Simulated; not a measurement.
# In2H: a trial structure relaxed

Aim: relax a trial structure of In2H and see where it ends.

Method: DFT PBE, scalar-relativistic, plane waves, PAW.

1 further run of the same task is left out (it didn't finish).

## (1) The starting structure

It takes space group P6mm (No. 183, hexagonal). The conventional cell has a = 4.457 Å, b = 4.457 Å, c = 15.000 Å, α = 90.00°, β = 90.00°, γ = 120.00°. In (site symmetry 3m) is surrounded by 3 In at 2.57 Å and 3 H at 2.71 Å. Around H (site symmetry 6mm) lie 6 In at 2.71 Å.

As a file:

```cif
data_structure
_symmetry_space_group_name_H-M 'P 1'
_symmetry_Int_Tables_number 1
_cell_length_a 4.4567
_cell_length_b 4.4567
_cell_length_c 15.0000
_cell_angle_alpha 90.000
_cell_angle_beta 90.000
_cell_angle_gamma 120.000
_cell_volume 258.01
loop_
_atom_site_label
_atom_site_type_symbol
_atom_site_fract_x
_atom_site_fract_y
_atom_site_fract_z
_atom_site_occupancy
In1 In 0.33333 0.66667 0.47188 1
In2 In 0.66667 0.33333 0.47188 1
H1 H 0.00000 0.00000 0.52812 1
```

Recipe of the guess: species swapped into a sheet modelled on a layer of FeB2, with In on the B sites and H on the Fe sites. The dimensions are guesses.

Only a and b are periodic; c spans vacuum, so the box's volume, pressure and space group aren't properties of the sheet.

## (2) Probe: one point on a coarse mesh

input.yaml reads:

```yaml
crystal:
  lattice:
    - [4.45667265, 0.0, 0.0]
    - [-2.22833633, 3.85959174, 0.0]
    - [0.0, 0.0, 15.0]
  atoms:
    - { symbol: In, position: [0.33333333, 0.66666667, 0.47188219] }
    - { symbol: In, position: [0.66666667, 0.33333333, 0.47188219] }
    - { symbol: H, position: [0.0, 0.0, 0.52811781] }
  periodic: [true, true, false]
basis:
  ecutwfc: 420
kpoints:
  mp_grid: { grid: [6, 6, 1] }
hamiltonian:
  xc: pbe
scf:
  occupations: { method: gaussian, width: 0.1 }
  lower_state_search: "off"
output:
  forces: true
  stress: true
  eigenvalues: true
```

On the command line:

```
dft run input.yaml --threads 1 --pin off --max-ram 2048MiB --backend cpu --events-out ev --progress --plain --runs-dir out
```

Output, cut to the lines that bear on the results:

```text
[...]
SCF converged after 8 iterations
Free energy (F): -11208.340261 eV
[...]
E sigma→0 (E₀):  -11208.331632 eV
Entropy (-TS):   -0.017259 eV (-5.753 meV/atom)
Fermi energy:    -3.817750 eV
[...]
--- Forces (eV/Å), atoms counted from 1 ---
  atom   1  In    -0.00000000     0.00000000    -0.01917520
  atom   2  In     0.00000000    -0.00000000    -0.01917520
  atom   3  H     -0.00000000    -0.00000000     0.03843045
[...]
--- 2D stress c σ (N/m, compression-positive) ---
        6.244431      -0.000000       0.000000
       -0.000000       6.244431       0.000000
        0.000000       0.000000       0.000000
  P = ½ c Tr σ = 6.2444 N/m
--- Band table (eV; the first three rows and the last of 7) ---
  k-point 0: bands = ["-19.3190", "-19.1088", "-19.1088", "-19.0407", "-19.0407", "-18.6512", "-18.6512", "-18.4768", "-18.4768", "-18.4033", "-12.6101", "-6.3417", "-3.0976", "-2.5190", "-2.5190", "-1.1524 (-1.1524°)", "-0.9450", "-0.1775"]
[...]
  ° read free of the cell's end (the report's vacuum.weakly_bound_levels)
```

Wall time 5.6 s (1 thread of Arm Neoverse V2, shared host); peak memory 0.44 GiB.

From the probe: largest force 0.04 eV/Å, gap on this mesh none (metal). A cheap, loose relaxation comes first.

(Continued in part 2 of 3.)
